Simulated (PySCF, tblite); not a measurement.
# C₅H₁₃AsGe: geometry, infrared bands and NMR shifts

Aim: predict the infrared bands and NMR shifts of C₅H₁₃AsGe (`[GeH3][C@@H]1CCCC[AsH]1`).

Computed with tblite 0.8.0 and PySCF 2.14.0, with density-fitted response routines of our own, on a single molecule in the gas phase. Atoms are numbered from 0 throughout.

### Step 1. Starting geometry

20 atoms, charge 0, multiplicity 1; geometry from: force field or distance geometry start.

Bonds of the start (Å): Ge0–C1 1.96, C1–C2 1.51, C2–C3 1.49, C3–C4 1.52, C4–C5 1.52, C5–As6 1.99, As6–C1 1.98, Ge0–H7 1.55, Ge0–H8 1.56, Ge0–H9 1.54, C1–H10 1.09, C2–H11 1.12, C2–H12 1.11, C3–H13 1.11, C3–H14 1.11, C4–H15 1.12, C4–H16 1.09, C5–H17 1.12, C5–H18 1.09, As6–H19 1.55.

### Step 2. Geometry optimisation with GFN2-xTB

Job settings and geometry (Å):

```
{"job": {"kind": "relax", "xc": "GFN2-xTB", "basis": "xTB"}, "charge": 0, "multiplicity": 1}
Ge     2.286700    -0.403800     0.215500
C      0.911000     0.059100    -1.096600
C      0.140600     1.293200    -0.674700
C     -0.616000     1.131200     0.601700
C     -1.874400     0.291900     0.491700
C     -1.441200    -1.168500     0.499600
As    -0.454900    -1.367400    -1.212600
H      1.944200     0.078600     1.648500
H      2.533900    -1.941100     0.264300
H      3.591500     0.312500    -0.192100
H      1.389800     0.158100    -2.072300
H     -0.578000     1.490600    -1.509300
H      0.868100     2.125800    -0.602900
H     -0.952900     2.140500     0.925100
H     -0.004300     0.717400     1.424400
H     -2.274200     0.459200    -0.536800
H     -2.630800     0.523200     1.248100
H     -0.726100    -1.250200     1.363500
H     -2.277800    -1.862100     0.591300
H      0.159600    -2.777800    -1.379300
```

Command:

```bash
$ OMP_NUM_THREADS=1 python probes_run.py task.json out
```

One launch serves the whole session: the jobs run in the order shown.

Log:

```text
step      E/eV     max force
  0    -586.98613    2.742
  1    -587.26277    1.967
  2    -587.46228    0.959
  3    -587.57810    0.784
  4    -587.63102    0.647
  5    -587.68234    0.626
  6    -587.72931    0.701
  7    -587.76860    0.578
  8    -587.80008    0.446
  9    -587.83100    0.446
 10    -587.85681    0.384
 11    -587.87327    0.266
 12    -587.88302    0.270
 13    -587.89098    0.228
 14    -587.89861    0.217
 15    -587.90562    0.188
 16    -587.91115    0.164
 17    -587.91579    0.159
 18    -587.92028    0.156
 19    -587.92427    0.168
 20    -587.92704    0.116
 21    -587.92889    0.107
 22    -587.93047    0.099
 23    -587.93186    0.107
 24    -587.93282    0.068
 25    -587.93350    0.051
 26    -587.93414    0.054
 27    -587.93486    0.083
 28    -587.93554    0.080
 29    -587.93607    0.051
 30    -587.93648    0.041
 31    -587.93688    0.049
 32    -587.93729    0.057
 33    -587.93771    0.051
 34    -587.93806    0.049
 35    -587.93835    0.035
 36    -587.93858    0.033
 37    -587.93879    0.031
 38    -587.93899    0.038
 39    -587.93919    0.034
 40    -587.93938    0.030
 41    -587.93956    0.031
 42    -587.93979    0.034
 43    -587.94012    0.050
 44    -587.94055    0.054
 45    -587.94102    0.045
 46    -587.94145    0.041
 47    -587.94187    0.045
 48    -587.94234    0.059
 49    -587.94288    0.063
 50    -587.94338    0.053
 51    -587.94381    0.056
 52    -587.94424    0.054
 53    -587.94470    0.059
 54    -587.94517    0.056
 55    -587.94562    0.049
 56    -587.94607    0.043
 57    -587.94656    0.057
 58    -587.94712    0.061
 59    -587.94774    0.066
 60    -587.94843    0.069
 61    -587.94934    0.066
 62    -587.95054    0.088
 63    -587.95188    0.083
 64    -587.95299    0.062
 65    -587.95377    0.052
 66    -587.95447    0.062
 67    -587.95480    0.114
 68    -587.95607    0.089
 69    -587.95708    0.061
 70    -587.95810    0.066
 71    -587.95887    0.074
 72    -587.95992    0.073
 73    -587.96103    0.065
 74    -587.96206    0.084
 75    -587.96274    0.109
 76    -587.96414    0.093
 77    -587.96624    0.087
 78    -587.96758    0.079
 79    -587.96882    0.090
 80    -587.96995    0.096
 81    -587.97164    0.105
 82    -587.97352    0.116
 83    -587.97572    0.125
 84    -587.97753    0.110
 85    -587.97836    0.157
 86    -587.98025    0.106
 87    -587.98201    0.088
 88    -587.98452    0.096
 89    -587.98711    0.140
 90    -587.98976    0.137
 91    -587.99184    0.094
 92    -587.99346    0.088
 93    -587.99485    0.076
 94    -587.99598    0.094
 95    -587.99682    0.089
 96    -587.99760    0.068
 97    -587.99828    0.051
 98    -587.99868    0.062
 99    -587.99917    0.059
100    -587.99955    0.057
101    -587.99993    0.043
102    -588.00028    0.037
103    -588.00062    0.041
104    -588.00098    0.053
105    -588.00140    0.053
106    -588.00180    0.038
107    -588.00211    0.036
108    -588.00234    0.029
109    -588.00251    0.025
110    -588.00265    0.021
111    -588.00276    0.020
112    -588.00284    0.021
113    -588.00292    0.021
114    -588.00300    0.019
115    -588.00306    0.014
116    -588.00310    0.012
117    -588.00312    0.009
```

Along the way: (not every step is listed)

```
step  energy from step 0 (eV)  largest force (eV/Å)
   0                   0.0000                2.7417
   1                  -0.2766                1.9673
   2                  -0.4761                0.9593
   3                  -0.5920                0.7844
   4                  -0.6449                0.6466
   5                  -0.6962                0.6259
   6                  -0.7432                0.7012
   7                  -0.7825                0.5780
   8                  -0.8139                0.4460
  18                  -0.9342                0.1563
  28                  -0.9494                0.0798
  38                  -0.9529                0.0377
  48                  -0.9562                0.0588
  58                  -0.9610                0.0614
  68                  -0.9699                0.0889
  78                  -0.9814                0.0792
  88                  -0.9984                0.0956
  98                  -1.0126                0.0617
 108                  -1.0162                0.0290
 112                  -1.0167                0.0207
 113                  -1.0168                0.0210
 114                  -1.0169                0.0194
 115                  -1.0169                0.0139
 116                  -1.0170                0.0120
 117                  -1.0170                0.0086
```

Close pairs (by a distance rule), those that changed most:

```
   bond  before (Å)  after (Å)  change (Å)
 Ge0–H8       1.558      1.499      -0.059
 Ge0–H7       1.550      1.500      -0.050
 Ge0–H9       1.543      1.503      -0.040
  C2–C3       1.493      1.525      +0.032
 C5–H17       1.124      1.093      -0.032
As6–H19       1.547      1.517      -0.031
 Ge0–C1       1.957      1.978      +0.022
 C2–H11       1.119      1.099      -0.020
```

The end geometry stands in the next job.

### Step 3. Vibrational analysis with GFN2-xTB

Job settings and geometry (Å):

```
{"job": {"kind": "ir", "xc": "GFN2-xTB", "basis": "xTB"}, "charge": 0, "multiplicity": 1}
Ge     2.230188    -0.528143     0.231909
C      0.829892    -0.080874    -1.091888
C      0.144816     1.255699    -0.821335
C     -0.602870     1.290158     0.507413
C     -1.810757     0.357123     0.541465
C     -1.409024    -1.110933     0.454047
As    -0.574584    -1.481910    -1.307788
H      1.732336    -1.198253     1.478173
H      3.233394    -1.467421    -0.366631
H      2.968090     0.705707     0.669734
H      1.346672     0.002093    -2.058225
H     -0.562778     1.473313    -1.633644
H      0.896230     2.054613    -0.819984
H     -0.939789     2.313078     0.695881
H      0.090494     1.016171     1.311297
H     -2.476989     0.603952    -0.294072
H     -2.367630     0.532693     1.467482
H     -0.715600    -1.351928     1.263625
H     -2.294989    -1.743603     0.573654
H      0.277750    -2.630856    -0.804149
```

Log:

```text
mode    cm-1     km/mol
  1      99.2      0.09
  2     120.4      0.28
  3     122.5      0.01
  4     159.8      0.33
  5     217.6      0.83
  6     252.2      3.55
  7     347.5      0.20
  8     365.0      4.10
  9     431.7      9.85
 10     473.1     16.36
 11     506.2     57.74
 12     558.6     26.38
 13     617.5     90.41
 14     636.4     59.82
 15     704.1     40.68
 16     737.1     38.79
 17     781.0    197.16
 18     791.9    314.17
 19     850.0    106.75
 20     862.8     20.81
 21     874.3     87.41
 22     904.7      3.65
 23     926.5      3.76
 24     977.9      1.06
 25    1016.5      9.17
 26    1081.4      1.90
 27    1096.8     10.55
 28    1112.5      2.21
 29    1141.2      3.97
 30    1176.4      6.66
 31    1202.5      8.71
 32    1225.7      2.39
 33    1255.7      0.87
 34    1269.4      2.34
 35    1344.3      0.27
 36    1352.4      1.53
 37    1355.7      3.21
 38    1449.7      1.34
 39    1479.3      2.26
 40    1480.6      0.87
 41    1492.3      4.22
 42    1820.2    709.22
 43    1933.4    216.81
 44    2022.8    536.51
 45    2039.9    485.35
 46    2852.2     67.01
 47    2883.4     49.54
 48    2911.6      6.67
 49    2913.7     64.10
 50    2915.9     32.22
 51    2923.0    122.29
 52    2939.6     71.89
 53    2944.3     63.52
 54    2964.7     70.39
```

The strongest bands and the atoms that carry them (share of the mass-weighted mode):

```
cm⁻¹  km/mol                                atoms
 781   197.2            H9 23 %, H8 20 %, H7 20 %
 792   314.2  H18 15 %, C5 13 %, H9 13 %, H8 12 %
 850   106.8            H9 51 %, H8 23 %, H7 23 %
1820   709.2                             H19 98 %
1933   216.8            H9 47 %, H7 29 %, H8 23 %
2023   536.5                     H7 54 %, H9 43 %
2040   485.4                     H8 74 %, H7 16 %
2923   122.3         H14 50 %, H15 17 %, H18 15 %
```

### Step 4. Nuclear shieldings: PBE0/pcSseg-1

Same as in step 3 but for these lines:

```diff
@@ -1,2 +1,2 @@
-{"job": {"kind": "ir", "xc": "GFN2-xTB", "basis": "xTB"}, "charge": 0, "multiplicity": 1}
+{"job": {"kind": "nmr", "xc": "PBE0", "basis": "pcSseg-1"}, "charge": 0, "multiplicity": 1}
 Ge     2.230188    -0.528143     0.231909
```

With the program's defaults for keys left out, this is: GIAO PBE0/pcSseg-1 NMR shielding, non-relativistic, gas phase.

Log:

```text
coarse grid: 72784 points
cycle   1  E = -4509.8759571929  dE = -8.905e-01  |g| = 1.126e+00  |ddm| = 4.192e+00
cycle   2  E = -4509.8283246399  dE =  4.763e-02  |g| = 1.080e+00  |ddm| = 1.128e+00
cycle   3  E = -4509.9555120180  dE = -1.272e-01  |g| = 1.953e-01  |ddm| = 8.391e-01
cycle   4  E = -4509.9633806976  dE = -7.869e-03  |g| = 7.282e-02  |ddm| = 2.433e-01
cycle   5  E = -4509.9645794414  dE = -1.199e-03  |g| = 1.086e-02  |ddm| = 7.372e-02
cycle   6  E = -4509.9646010897  dE = -2.165e-05  |g| = 3.178e-03  |ddm| = 1.324e-02
cycle   7  E = -4509.9646032647  dE = -2.175e-06  |g| = 1.091e-03  |ddm| = 3.998e-03
final grid: 151992 points
cycle   8  E = -4509.9649454621  dE = -1.343e-07  |g| = 1.494e-03  |ddm| = 4.653e-03
cycle   9  E = -4509.9649447567  dE =  7.054e-07  |g| = 2.220e-03  |ddm| = 3.537e-03
cycle  10  E = -4509.9649460154  dE = -1.259e-06  |g| = 1.250e-04  |ddm| = 2.169e-03
cycle  11  E = -4509.9649460190  dE = -3.517e-09  |g| = 2.893e-05  |ddm| = 1.576e-04
cycle  12  E = -4509.9649460191  dE = -1.683e-10  |g| = 9.911e-06  |ddm| = 3.765e-05
converged SCF energy = -4509.9649460191

GIAO shielding tensors (ppm)
atom      isotropic    diamagn.    paramagn.     s11        s22        s33       span
  0 Ge    1547.745    2755.432   -1207.687   1414.282   1530.263   1698.691    284.409
  1 C      171.241     248.886     -77.645    161.094    169.478    183.150     22.056
  2 C      152.365     245.866     -93.501    148.703    149.748    158.644      9.941
  3 C      155.856     247.153     -91.298    150.969    156.796    159.802      8.833
  4 C      156.155     246.517     -90.362    150.894    156.117    161.453     10.559
  5 C      166.932     246.652     -79.720    158.792    163.479    178.525     19.734
  6 As    1542.620    2873.168   -1330.548   1480.577   1534.940   1612.343    131.766
  7 H       27.706      29.491      -1.784     20.522     24.977     37.619     17.097
  8 H       28.086      29.372      -1.286     21.170     22.761     40.328     19.158
  9 H       27.962      29.218      -1.257     20.749     22.877     40.260     19.511
 10 H       30.039      31.347      -1.308     25.376     27.058     37.682     12.306
 11 H       29.771      30.363      -0.592     25.997     27.255     36.061     10.064
 12 H       29.514      30.496      -0.982     24.252     27.632     36.658     12.406
 13 H       30.018      29.873       0.145     24.483     27.799     37.773     13.289
 14 H       30.356      31.190      -0.834     26.234     30.918     33.915      7.681
 15 H       30.225      29.937       0.288     26.594     27.967     36.114      9.520
 16 H       29.537      29.016       0.522     23.895     27.305     37.412     13.517
 17 H       29.301      30.454      -1.153     24.878     28.255     34.771      9.893
 18 H       30.068      29.233       0.835     24.408     27.282     38.516     14.108
 19 H       28.005      29.921      -1.916     21.034     25.022     37.960     16.926
```

It took 2.5 min on 1 thread of Intel Xeon at 2.50GHz, shared host; peak memory 1.1 GiB.

The references, computed at this level on geometries of the same kind, shield at (ppm): 1H TMS 31.72, 13C TMS 186.9, 73Ge GeMe4 1331, 75As AsH3 1989. Their shielding less the atom's gives the shift. The references are single molecules in the gas phase. Shifts against hydride references such as AlH4− lie on their own scale. Atoms listed in one row are averaged.

```
     atoms                                                 environment  σ (ppm)  δ (ppm)
        C2                                           sp3 CH2 in a ring    152.4     34.6
        C3                                           sp3 CH2 in a ring    155.9     31.1
        C4                                           sp3 CH2 in a ring    156.2     30.8
        C5                                        sp3 CH2 bonded to As    166.9     20.0
        C1                                  sp3 CH bonded to As and Ge    171.2     15.7
H7, H8, H9                         hydrogen on a germanium bonded to C    27.92     3.80
       H19  hydrogen on an arsenic bonded to 2 C, in a 6-membered ring    28.01     3.71
       H17                         hydrogen on an sp3 CH2 bonded to As    29.30     2.42
       H12                            hydrogen on an sp3 CH2 in a ring    29.51     2.20
       H16                            hydrogen on an sp3 CH2 in a ring    29.54     2.18
       H11                            hydrogen on an sp3 CH2 in a ring    29.77     1.95
       H13                            hydrogen on an sp3 CH2 in a ring    30.02     1.70
       H10                   hydrogen on an sp3 CH bonded to As and Ge    30.04     1.68
       H18                         hydrogen on an sp3 CH2 bonded to As    30.07     1.65
       H15                            hydrogen on an sp3 CH2 in a ring    30.22     1.49
       H14                            hydrogen on an sp3 CH2 in a ring    30.36     1.36
       Ge0                                  germanium bonded to C, 3 H     1548     -217
       As6              arsenic bonded to 2 C, H, in a 6-membered ring     1543      446
```

Charges from the same density, by scheme (e):

```
atoms  Mulliken    IAO  Hirshfeld  ESP fit
  Ge0      0.25   0.45       0.28     0.06
   C1     -0.66  -0.51      -0.15     0.12
   C2     -0.15  -0.25      -0.08    -0.51
   C3     -0.23  -0.25      -0.07     0.21
   C4     -0.22  -0.25      -0.07    -0.25
   C5     -0.35  -0.43      -0.12     0.10
  As6      0.15   0.35       0.16    -0.27
```

Mayer bond orders: Ge0–C1 0.86, C1–C2 0.99, C2–C3 1.03, C3–C4 1.04, C4–C5 1.01, C5–As6 1.00, As6–C1 0.95.

Ring of atoms C1, C2, C3, C4, C5, As6: NICS(0) -2.6, NICS(1) -2.1, NICS(1)zz 3.6 ppm (means of both faces).

### Step 5. Outcome

| quantity | value |
| --- | --- |
| strongest single infrared mode (GFN2-xTB) | 1820 cm⁻¹, 709 km/mol |
| zero-point energy (GFN2-xTB) | 98.5 kcal/mol |
| 13C shifts against TMS (PBE0/pcSseg-1) | 34.6, 31.1, 30.8, 20.0, 15.7 ppm |
| 1H shifts against TMS (PBE0/pcSseg-1, means over atoms taken as alike) | 3.80, 3.71, 2.42, 2.20, 2.18, 1.95, 1.70, 1.68, 1.65, 1.49, 1.36 ppm |
| 73Ge shifts against GeMe4 (PBE0/pcSseg-1) | -217 ppm |
| 75As shifts against AsH3 (PBE0/pcSseg-1) | 446 ppm |

In words: The optimisation took 117 steps and gained 1.017 eV; among the close pairs (by a distance rule), Ge0–H8 changed most, from 1.558 to 1.499 Å. No mode is imaginary among the 54: a minimum at this level. The strongest single mode, at 1820 cm⁻¹, moves mainly H19. GFN2-xTB is a fitted tight-binding method: band positions and strengths are rough. Its intensities can rank the bands wrongly. At PBE0/pcSseg-1: The widest tensor belongs to Ge0: span 284 ppm, with a paramagnetic part of -1208 ppm. Spin-orbit coupling is left out, which matters for shieldings and couplings at and beside the heavy atoms.
